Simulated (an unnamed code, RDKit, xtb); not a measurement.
# C4H6FNS: which of the isomers drawn lies lowest?

A sample of isomers of C4H6FNS is drawn. Aim: find which of them has the lowest free energy at 298.15 K, then its properties. The sample is small against all isomers, and the most stable one of this formula need not be in it.

Plan: many cheap relaxations first (GFN2-xTB), then density-functional screening, relaxation at B3LYP-D3(BJ)/def2-SVP, vibrations (at GFN2-xTB) and a final energy. The numbers are computed, not measured.

### 1 Candidates

Isomers were taken from a list of plausible structures; this is a sample, not all of them. That gives 12 candidates.

```tsv
label	SMILES	spin
c053	CS[C@H](F)CC#N	singlet
c062	F[C@@H]1CCNC1=S	singlet
c243	CN(C)C(F)=C=S	singlet
c296	C=C(F)C(=S)NC	singlet
c400	NC(=S)C/C=C/F	singlet
c483	C=N/C=C(/F)SC	singlet
c670	C=N[C@@H]1[C@@H](F)[C@H]1S	singlet
c685	C=N[C@@H]1CS[C@@H]1F	singlet
c697	C=C[C@H](F)C(N)=S	singlet
c816	CNC(=S)/C=C\F	singlet
c846	F[C@@H]1CNC(=S)C1	singlet
c904	N#C[C@H](S)CCF	singlet
```

Candidates are built by distance geometry, with a force field where one applies, in up to four conformers (letters a to d).

### 2 Cheap relaxation of all starts

All 34 starts are relaxed the same way. One of them, c400a (taken from a list of plausible isomers, embedded by distance geometry and MMFF94), in full:

start.xyz reads:

```xyz
13
c400a
C     -0.100339     0.021280    -1.638919
C     -0.485719     0.999566    -0.525454
C     -0.723656     0.223997     0.717636
C      0.004625     0.355033     1.843082
F     -0.286855    -0.330723     2.909758
N      1.202609    -0.418926    -1.663936
S     -1.129159    -0.447598    -2.884238
H      1.470161    -1.141859    -2.298242
H      1.801787    -0.282247    -0.840108
H      0.265519     1.721438    -0.415429
H     -1.405273     1.539472    -0.793020
H     -1.514156    -0.580313     0.694661
H      0.778462     1.077782     2.060133
```

Command:

```bash
$ xtb start.xyz --gfn 2 --opt
```

Output, shortened:

```text
* xtb version 6.7.1
[...]
          :  # basis functions                  40          :
[...]
          :  # electrons                        40          :
[...]
          :  Hamiltonian                  GFN2-xTB          :
[...]
          :  net charge                          0          :
          :  unpaired electrons                  0          :
[...]
   *** convergence criteria satisfied after 12 iterations ***
[...]
   *** GEOMETRY OPTIMIZATION CONVERGED AFTER 33 ITERATIONS ***
[...]
   *** convergence criteria satisfied after 3 iterations ***
[...]
         ::                     SUMMARY                     ::
         :::::::::::::::::::::::::::::::::::::::::::::::::::::
         :: total energy             -22.484630842717 Eh    ::
         :: gradient norm              0.000631613176 Eh/a0 ::
         :: HOMO-LUMO gap              2.255801808183 eV    ::
         ::.................................................::
         :: SCC energy               -22.738447283218 Eh    ::
         :: -> isotropic ES            0.029012748167 Eh    ::
         :: -> anisotropic ES         -0.000418494293 Eh    ::
         :: -> anisotropic XC          0.007356255818 Eh    ::
         :: -> dispersion             -0.008755664119 Eh    ::
         :: repulsion energy           0.253816440501 Eh    ::
         :: add. restraining           0.000000000000 Eh    ::
         :: total charge              -0.000000000000 e     ::
         :::::::::::::::::::::::::::::::::::::::::::::::::::::
[...]
        20        2.0000           -0.3517505              -9.5716 (HOMO)
        21                         -0.2688513              -7.3158 (LUMO)
[...]
     #   Z          covCN         q      C6AA      α(0)
     1   6          2.867     0.158    24.573     8.126
     2   6          3.849    -0.075    21.891     6.655
     3   6          2.891    -0.054    29.340     8.881
     4   6          2.696     0.113    25.491     8.263
     5   9          0.786    -0.215    11.395     3.987
     6   7          2.714    -0.224    25.895     7.558
     7  16          1.093    -0.369   155.288    21.074
     8   1          0.860     0.202     1.095     1.639
     9   1          0.860     0.185     1.187     1.707
    10   1          0.924     0.067     2.124     2.279
    11   1          0.924     0.088     1.899     2.155
    12   1          0.926     0.072     2.065     2.247
    13   1          0.926     0.053     2.278     2.360
[...]
     #   Z sym  total        # sym  WBO       # sym  WBO       # sym  WBO
 ---------------------------------------------------------------------------
     1   6      3.961 --     7      1.608     6      1.322     2      0.993
     2   6      3.994 --     3      1.021     1      0.993    11      0.955
                            10      0.948
     3   6      3.988 --     4      1.880     2      1.021    12      0.960
     4   6      3.879 --     3      1.880     5      0.973    13      0.957
     5   9      1.103 --     4      0.973
     6   7      3.433 --     1      1.322     8      0.939     9      0.938
                             7      0.200
     7  16      1.903 --     1      1.608     6      0.200
     8   1      0.959 --     6      0.939
     9   1      0.966 --     6      0.938
    10   1      0.996 --     2      0.948
    11   1      0.992 --     2      0.955
[...]
molecular dipole:
                 x           y           z       tot (Debye)
 q only:        0.868       0.001       0.625
   full:        1.083      -0.010       0.876       3.540
molecular quadrupole (traceless):
[...]
          | TOTAL ENERGY              -22.484630842717 Eh   |
          | GRADIENT NORM               0.000631613176 Eh/α |
          | HOMO-LUMO GAP               2.255801808183 eV   |
           -------------------------------------------------
[...]
```

### 3 Distinct minima at GFN2-xTB

34 of the 34 relaxations converged; 3 ended on a minimum already found. 31 distinct structures remain, the lowest 22 here:

```tsv
label	start	SMILES after	spin	energy (kcal/mol)
c846a	drawn	F[C@@H]1CNC(=S)C1	singlet	0.0
c062a	drawn	F[C@@H]1CCNC1=S	singlet	4.1
c296a	drawn	C=C(F)C(=S)NC	singlet	24.9
c816a	drawn	CNC(=S)/C=C\F	singlet	25.7
c296b	drawn	C=C(F)C(=S)NC	singlet	28.1
c816b	drawn	CNC(=S)/C=C\F	singlet	28.5
c400a	drawn	NC(=S)C/C=C/F	singlet	30.1
c816d	drawn	CNC(=S)/C=C\F	singlet	30.3
c400b	drawn	NC(=S)C/C=C/F	singlet	30.8
c816c	drawn	CNC(=S)/C=C\F	singlet	31.0
c296d	drawn	C=C(F)C(=S)NC	singlet	31.0
c296c	drawn	C=C(F)C(=S)NC	singlet	31.8
c697c	drawn	C=C[C@H](F)C(N)=S	singlet	33.5
c697a	drawn	C=C[C@H](F)C(N)=S	singlet	33.6
c904b	drawn	N#C[C@H](S)CCF	singlet	34.6
c904c	drawn	N#C[C@H](S)CCF	singlet	35.4
c904d	drawn	N#C[C@H](S)CCF	singlet	36.0
c904a	drawn	N#C[C@H](S)CCF	singlet	36.1
c053a	drawn	CS[C@H](F)CC#N	singlet	38.0
c053b	drawn	CS[C@H](F)CC#N	singlet	38.3
c053c	drawn	CS[C@H](F)CC#N	singlet	38.5
c697d	drawn	C=C[C@H](F)C(N)=S	singlet	39.0
```

### 4 Single points on the low minima

A choice of the minima (the low ones first, few conformers of a pattern, up to a cap) and the lowest that fell apart get a single point at r2SCAN-D4/def2-SVP on the tight-binding geometry, and one at HF/STO-3G for comparison. The lowest singlets are also tried as triplets at the same geometry (label ending in t). The first, c846a:

input.yaml reads:

```yaml
crystal:
  periodic: [false, false, false]
  atoms:
    - symbol: C
      position_ang: [-0.115219, -0.234848, 1.467548]
    - symbol: C
      position_ang: [-0.090763, 0.660821, 0.218154]
    - symbol: C
      position_ang: [-1.297175, -1.273175, -0.356167]
    - symbol: C
      position_ang: [-0.715707, -1.563485, 1.001824]
    - symbol: F
      position_ang: [-0.923612, 0.339365, 2.425041]
    - symbol: N
      position_ang: [-0.923242, -0.041495, -0.724732]
    - symbol: S
      position_ang: [-2.210405, -2.280432, -1.254394]
    - symbol: H
      position_ang: [0.867103, -0.337729, 1.937392]
    - symbol: H
      position_ang: [-0.498265, 1.648063, 0.452492]
    - symbol: H
      position_ang: [0.927084, 0.778454, -0.168555]
    - symbol: H
      position_ang: [-1.205966, 0.357240, -1.605090]
    - symbol: H
      position_ang: [-1.489051, -1.904482, 1.689965]
    - symbol: H
      position_ang: [0.037557, -2.347587, 0.924945]
basis:
  gaussian: {orbitals: def2-SVP}
magnetization: {spin_polarized: false}
hamiltonian: {xc: {name: r2SCAN}, dispersion: d4}
scf: {lower_state_search: off}
```

Command:

```bash
$ dft run input.yaml --threads 4 --pin off --max-ram 7830MiB --events-out events.jsonl --progress --plain --runs-dir runs
```

Output, shortened:

```text
Warning: RAYON_NUM_THREADS=4 ignored (pool sized by the plan → 4); use --threads N
Functional definition: r2SCAN
  name "r2SCAN"
[...]
1505 factors; their error is unknown
[...]
mean field -19273.20014593 eV, -708.2770415188 hartree, gradient 7.4e-6 eV, S^2 0.000000; 0 other end points of the search recorded, 0 dependent functions left out
reference -19273.20015507 eV, -708.2770418545 hartree; 31, 31 occupied and 101, 101 virtual orbitals, 1505 factors
Total energy: -19273.28521173 eV, -708.2801676290 hartree
Checks for a lower state left out: stability, starts, cluster_reference, orbital_swaps, neighbouring_geometries, increment
```

Run time: 1.9 s. Hardware: 4 threads of Arm Neoverse V1, shared host; peak memory 0.18 GiB.

Relative energies in kcal/mol, each column from its lowest structure that stays in one piece:

```tsv
label	SMILES	spin	GFN2-xTB	HF/STO-3G	r2SCAN-D4/def2-SVP
c846a	F[C@@H]1CNC(=S)C1	singlet	0.0	0.0	0.0
c062a	F[C@@H]1CCNC1=S	singlet	4.1	0.9	2.8
c296a	C=C(F)C(=S)NC	singlet	24.9	43.6	15.4
c816a	CNC(=S)/C=C\F	singlet	25.7	44.8	17.2
c816b	CNC(=S)/C=C\F	singlet	28.5	50.6	21.9
c296b	C=C(F)C(=S)NC	singlet	28.1	49.4	22.4
c062at	F[C@@H]1CCNC1=S	triplet	–	–	74.4
c296at	C=C(F)C(=S)NC	triplet	–	–	77.5
c846at	F[C@@H]1CNC(=S)C1	triplet	–	–	77.5
```

### 5 Refinement at B3LYP-D3(BJ)/def2-SVP

4 candidates are relaxed at B3LYP-D3(BJ)/def2-SVP (chosen among the lowest in one piece). The first, c846a:

input.yaml reads:

```yaml
crystal:
  periodic: [false, false, false]
  atoms:
    - {symbol: C, position_ang: [-0.115219, -0.234848, 1.467548]}
    - {symbol: C, position_ang: [-0.090763, 0.660821, 0.218154]}
    - {symbol: C, position_ang: [-1.297175, -1.273175, -0.356167]}
    - {symbol: C, position_ang: [-0.715707, -1.563485, 1.001824]}
    - {symbol: F, position_ang: [-0.923612, 0.339365, 2.425041]}
    - {symbol: "N", position_ang: [-0.923242, -0.041495, -0.724732]}
    - {symbol: S, position_ang: [-2.210405, -2.280432, -1.254394]}
    - {symbol: H, position_ang: [0.867103, -0.337729, 1.937392]}
    - {symbol: H, position_ang: [-0.498265, 1.648063, 0.452492]}
    - {symbol: H, position_ang: [0.927084, 0.778454, -0.168555]}
    - {symbol: H, position_ang: [-1.205966, 0.357240, -1.605090]}
    - {symbol: H, position_ang: [-1.489051, -1.904482, 1.689965]}
    - {symbol: H, position_ang: [0.037557, -2.347587, 0.924945]}
basis:
  gaussian: {orbitals: def2-SVP}
hamiltonian: {xc: {name: B3LYP}, dispersion: d3bj}
scf: {lower_state_search: "off"}
relax: {f_tol: 0.006}
```

Command:

```bash
$ dft run input.yaml --threads 4 --pin off --max-ram 7830MiB --events-out events.jsonl --progress --plain --runs-dir runs
```

Output, shortened:

```text
Warning: RAYON_NUM_THREADS=4 ignored (pool sized by the plan → 4); use --threads N
[...]
Functional definition: B3LYP
  name "B3LYP"
[...]
1476 factors; integrals over basis functions are off by at most 2.9e-4 eV
[...]
mean field -19278.75290835 eV, -708.4811017737 hartree, gradient 4.0e-6 eV, S^2 0.000000; 0 other end points of the search recorded, 0 dependent functions left out
[...]
reference -19278.75314024 eV, -708.4811102954 hartree; 31, 31 occupied and 101, 101 virtual orbitals, 1476 factors
relax step   1: F+E_penalty+E_count = -19279.33465896 eV  Δ(F+E_penalty+E_count) = +0.000e0 eV  max|allowed force component| = 6.014e-1 eV/Å  Δτ_max = 0.0000 Å  (16 SCF iters, accepted)
[...]
relax step   3: F+E_penalty+E_count = -19279.38946800 eV  Δ(F+E_penalty+E_count) = -9.450e-3 eV  max|allowed force component| = 6.682e-2 eV/Å  Δτ_max = 0.0444 Å  (21 SCF iters, accepted)
[...]
Atom 4 at    -1.167125     0.355127     2.285514 Å, force     0.001690    -0.000424    -0.000168 eV/Å
Atom 5 at    -0.957654    -0.018915    -0.693604 Å, force     0.000422     0.001694     0.000139 eV/Å
Atom 6 at    -2.363793    -2.249755    -1.177242 Å, force    -0.000575     0.000248    -0.001616 eV/Å
Atom 7 at     0.747540    -0.244789     2.087262 Å, force    -0.001650     0.000223     0.001036 eV/Å
Atom 8 at    -0.303256     1.679174     0.413022 Å, force     0.000508     0.000932    -0.000424 eV/Å
Atom 9 at     1.007728     0.603593    -0.162863 Å, force    -0.001066     0.000165     0.000464 eV/Å
Atom 10 at    -1.266209     0.384722    -1.571338 Å, force    -0.001303    -0.001013    -0.001735 eV/Å
Atom 11 at    -1.316573    -2.069680     1.694585 Å, force    -0.000404    -0.001179    -0.000038 eV/Å
Atom 12 at     0.198231    -2.236971     0.776816 Å, force    -0.000605     0.001951     0.000271 eV/Å
Dipole moment:     0.775058     0.530239     0.104574 e Å
Checks for a lower state left out: stability, starts, cluster_reference, orbital_swaps, neighbouring_geometries, increment
```

It took 22 s on 4 threads of Arm Neoverse V1, shared host; peak memory 0.34 GiB.

Energy change by step (eV): 0.0000, -0.0454, -0.0548, -0.0609, -0.0667, -0.0698, -0.0724, -0.0733, -0.0733, -0.0734.

After the run. Bond lengths: C1–C2 1.534 Å, C1–C4 1.527 Å, C3–C4 1.522 Å, C1–F5 1.387 Å, C2–N6 1.453 Å, C3–N6 1.352 Å, C3–S7 1.646 Å, C1–H8 1.101 Å, C2–H9 1.101 Å, C2–H10 1.106 Å, N6–H11 1.014 Å, C4–H12 1.097 Å, C4–H13 1.103 Å. Some angles: C1–C2–N6 102.4°, C2–C1–C4 103.7°, C2–C1–F5 108.8°, C4–C1–F5 109.3°, C1–C4–C3 104.7°, C4–C3–N6 106.2°, C4–C3–S7 127.2°, N6–C3–S7 126.6°, C2–N6–C3 115.6°, C1–C2–H9 110.4°.

### 6 Ranking at B3LYP-D3(BJ)/def2-SVP

```tsv
label	spin	r2SCAN-D4/def2-SVP (kcal/mol)	B3LYP-D3(BJ)/def2-SVP, relaxed (kcal/mol)	time
c846a	singlet	0.0	0.0	22 s
c062a	singlet	2.8	3.2	19 s
c296a	singlet	15.4	13.5	12 s
c816a	singlet	17.2	15.2	12 s
```

c846a: Bond lengths: C1–C2 1.534 Å, C1–C4 1.527 Å, C3–C4 1.522 Å, C1–F5 1.387 Å, C2–N6 1.453 Å, C3–N6 1.352 Å, C3–S7 1.646 Å, C1–H8 1.101 Å, C2–H9 1.101 Å, C2–H10 1.106 Å, N6–H11 1.014 Å, C4–H12 1.097 Å, C4–H13 1.103 Å. Some angles: C1–C2–N6 102.4°, C2–C1–C4 103.7°, C2–C1–F5 108.8°, C4–C1–F5 109.3°, C1–C4–C3 104.7°, C4–C3–N6 106.2°, C4–C3–S7 127.2°, N6–C3–S7 126.6°, C2–N6–C3 115.6°, C1–C2–H9 110.4°.

c062a: Bond lengths: C1–C2 1.530 Å, C2–C3 1.536 Å, C1–C4 1.533 Å, C1–F5 1.368 Å, C3–N6 1.458 Å, C4–N6 1.350 Å, C4–S7 1.641 Å, C1–H8 1.106 Å, C2–H9 1.101 Å, C2–H10 1.098 Å, C3–H11 1.101 Å, C3–H12 1.106 Å, N6–H13 1.015 Å. Some angles: C1–C2–C3 103.3°, C2–C1–C4 104.0°, C2–C1–F5 112.4°, C4–C1–F5 112.7°, C2–C3–N6 102.1°, C1–C4–N6 105.8°, C1–C4–S7 126.5°, N6–C4–S7 127.7°, C3–N6–C4 115.6°, C1–C2–H9 107.1°.

c296a: Bond lengths: C1–C2 1.332 Å, C2–C3 1.489 Å, C2–F5 1.359 Å, C3–N6 1.346 Å, C4–N6 1.445 Å, C3–S7 1.662 Å, C1–H8 1.091 Å, C1–H9 1.089 Å, N6–H10 1.014 Å, C4–H11 1.102 Å, C4–H12 1.102 Å, C4–H13 1.098 Å. Some angles: C1–C2–C3 127.1°, C1–C2–F5 119.7°, C3–C2–F5 113.2°, C2–C3–N6 113.6°, C2–C3–S7 122.7°, N6–C3–S7 123.7°, C3–N6–C4 123.4°, C2–C1–H8 120.3°, C2–C1–H9 118.7°, C3–N6–H10 117.4°.

c816a: Bond lengths: C2–C3 1.477 Å, C3–C4 1.338 Å, C4–F5 1.348 Å, C1–N6 1.445 Å, C2–N6 1.349 Å, C2–S7 1.668 Å, C1–H8 1.102 Å, C1–H9 1.103 Å, C1–H10 1.099 Å, N6–H11 1.013 Å, C3–H12 1.090 Å, C4–H13 1.093 Å. Some angles: C2–C3–C4 129.2°, C3–C2–N6 117.6°, C3–C2–S7 119.5°, N6–C2–S7 122.9°, C3–C4–F5 123.5°, C1–N6–C2 123.2°, C2–C3–H12 114.5°, C4–C3–H12 116.2°, C3–C4–H13 124.6°, F5–C4–H13 111.9°.

### 7 Vibrations and thermal terms

The lowest few in one piece go on as finalists (c816a drops out). In this search the thermal terms come from GFN2-xTB at its own nearest minimum. The first, c846a:

start.xyz reads:

```xyz
13
c846a
C     -0.178201    -0.207466     1.492545
C     -0.030796     0.630984     0.217040
C     -1.355031    -1.259717    -0.334256
C     -0.652521    -1.565595     0.980942
F     -1.167125     0.355127     2.285514
N     -0.957654    -0.018915    -0.693604
S     -2.363793    -2.249755    -1.177242
H      0.747540    -0.244789     2.087262
H     -0.303256     1.679174     0.413022
H      1.007728     0.603593    -0.162863
H     -1.266209     0.384722    -1.571338
H     -1.316573    -2.069680     1.694585
H      0.198231    -2.236971     0.776816
```

Command:

```bash
$ xtb start.xyz --gfn 2 --ohess tight
```

Output, shortened:

```text
* xtb version 6.7.1
[...]
          :  # basis functions                  40          :
[...]
          :  # electrons                        40          :
[...]
          :  Hamiltonian                  GFN2-xTB          :
[...]
          :  net charge                          0          :
          :  unpaired electrons                  0          :
[...]
   *** convergence criteria satisfied after 11 iterations ***
[...]
   *** GEOMETRY OPTIMIZATION CONVERGED AFTER 13 ITERATIONS ***
[...]
   *** convergence criteria satisfied after 3 iterations ***
[...]
         ::                     SUMMARY                     ::
         :::::::::::::::::::::::::::::::::::::::::::::::::::::
         :: total energy             -22.532580374256 Eh    ::
         :: gradient norm              0.000190350959 Eh/a0 ::
         :: HOMO-LUMO gap              2.331374237679 eV    ::
         ::.................................................::
         :: SCC energy               -22.748198062395 Eh    ::
         :: -> isotropic ES            0.030715500712 Eh    ::
         :: -> anisotropic ES          0.000965418126 Eh    ::
         :: -> anisotropic XC          0.004763236492 Eh    ::
         :: -> dispersion             -0.009059550406 Eh    ::
         :: repulsion energy           0.215617688139 Eh    ::
         :: add. restraining           0.000000000000 Eh    ::
         :: total charge              -0.000000000000 e     ::
         :::::::::::::::::::::::::::::::::::::::::::::::::::::
[...]
        20        2.0000           -0.3494783              -9.5098 (HOMO)
        21                         -0.2638021              -7.1784 (LUMO)
[...]
molecular dipole:
                 x           y           z       tot (Debye)
 q only:        1.373       1.022       0.198
   full:        1.602       1.221       0.198       5.145
molecular quadrupole (traceless):
[...]
          | TOTAL ENERGY              -22.532580374258 Eh   |
          | TOTAL ENTHALPY            -22.427843362462 Eh   |
          | TOTAL FREE ENERGY         -22.467101632296 Eh   |
          | GRADIENT NORM               0.000190113787 Eh/α |
[...]
```

### 8 Thermal terms of the finalists

As xtb prints them, at 298.15 K, with its own treatment of low modes:

```tsv
label	SMILES	spin	lowest mode (cm⁻¹)	zero-point (kcal/mol)	G − E (kcal/mol)
c846a	F[C@@H]1CNC(=S)C1	singlet	52	60.9	41.1
c062a	F[C@@H]1CCNC1=S	singlet	62	61.1	41.2
c296a	C=C(F)C(=S)NC	singlet	37i	58.6	38.4
```

c296a keeps an imaginary mode, a small one that points to a nearly free motion; the harmonic terms are rough for it.

### 9 Last filter: a higher level

Single points at CCSD(T)/def2-SVP + MP2/def2-TZVPP - MP2/def2-SVP on the refined geometries decide the order.

c846a, CCSD(T)/def2-SVP:

input.yaml reads:

```yaml
crystal:
  periodic: [false, false, false]
  atoms:
    - symbol: C
      position_ang: [-0.178201, -0.207466, 1.492545]
    - symbol: C
      position_ang: [-0.030796, 0.630984, 0.217040]
    - symbol: C
      position_ang: [-1.355031, -1.259717, -0.334256]
    - symbol: C
      position_ang: [-0.652521, -1.565595, 0.980942]
    - symbol: F
      position_ang: [-1.167125, 0.355127, 2.285514]
    - symbol: N
      position_ang: [-0.957654, -0.018915, -0.693604]
    - symbol: S
      position_ang: [-2.363793, -2.249755, -1.177242]
    - symbol: H
      position_ang: [0.747540, -0.244789, 2.087262]
    - symbol: H
      position_ang: [-0.303256, 1.679174, 0.413022]
    - symbol: H
      position_ang: [1.007728, 0.603593, -0.162863]
    - symbol: H
      position_ang: [-1.266209, 0.384722, -1.571338]
    - symbol: H
      position_ang: [-1.316573, -2.069680, 1.694585]
    - symbol: H
      position_ang: [0.198231, -2.236971, 0.776816]
basis:
  gaussian:
    orbitals: def2-SVP
correlation:
  method: ccsd_t
  frozen_orbitals: {C: 1, H: 0, S: 5, F: 1, "N": 1}
```

Command:

```bash
$ dft run input.yaml --threads 4 --pin off --max-ram 7830MiB --events-out events.jsonl --progress --plain --runs-dir runs
```

Output, shortened:

```text
Warning: RAYON_NUM_THREADS=4 ignored (pool sized by the plan → 4); use --threads N
Functional definition: HF
  name "HF"
[...]
1325 factors; integrals over basis functions are off by at most 1.5e-3 eV
[...]
mean field -19211.81634311 eV, -706.0212283725 hartree, gradient 3.2e-6 eV, S^2 0.000000; 0 other end points of the search recorded, 0 dependent functions left out
11 core orbitals not correlated: weight in the atoms' cores, before any rotation towards them, 1.000 or more for the frozen orbitals, at most 0.000 for the correlated occupied ones
reference -19211.81634311 eV, -706.0212283725 hartree; 20, 20 occupied and 101, 101 virtual orbitals, 1325 factors
second order -27.51137338 eV of doubles, -0.00000000 eV of singles
cycle   1  -28.05825144 eV  change   -5.5e-1 eV  update   1.3e-1
[...]
cycle  10  -28.95295829 eV  change   -1.1e-5 eV  update   3.6e-5
perturbative correction -0.97527280 eV, -0.0358406142 hartree
Total energy: -19241.74457420 eV, -707.1210705790 hartree
```

Run time: 22 s. Hardware: 4 threads of Arm Neoverse V1, shared host; peak memory 0.97 GiB.

[end of part 1 of 2]
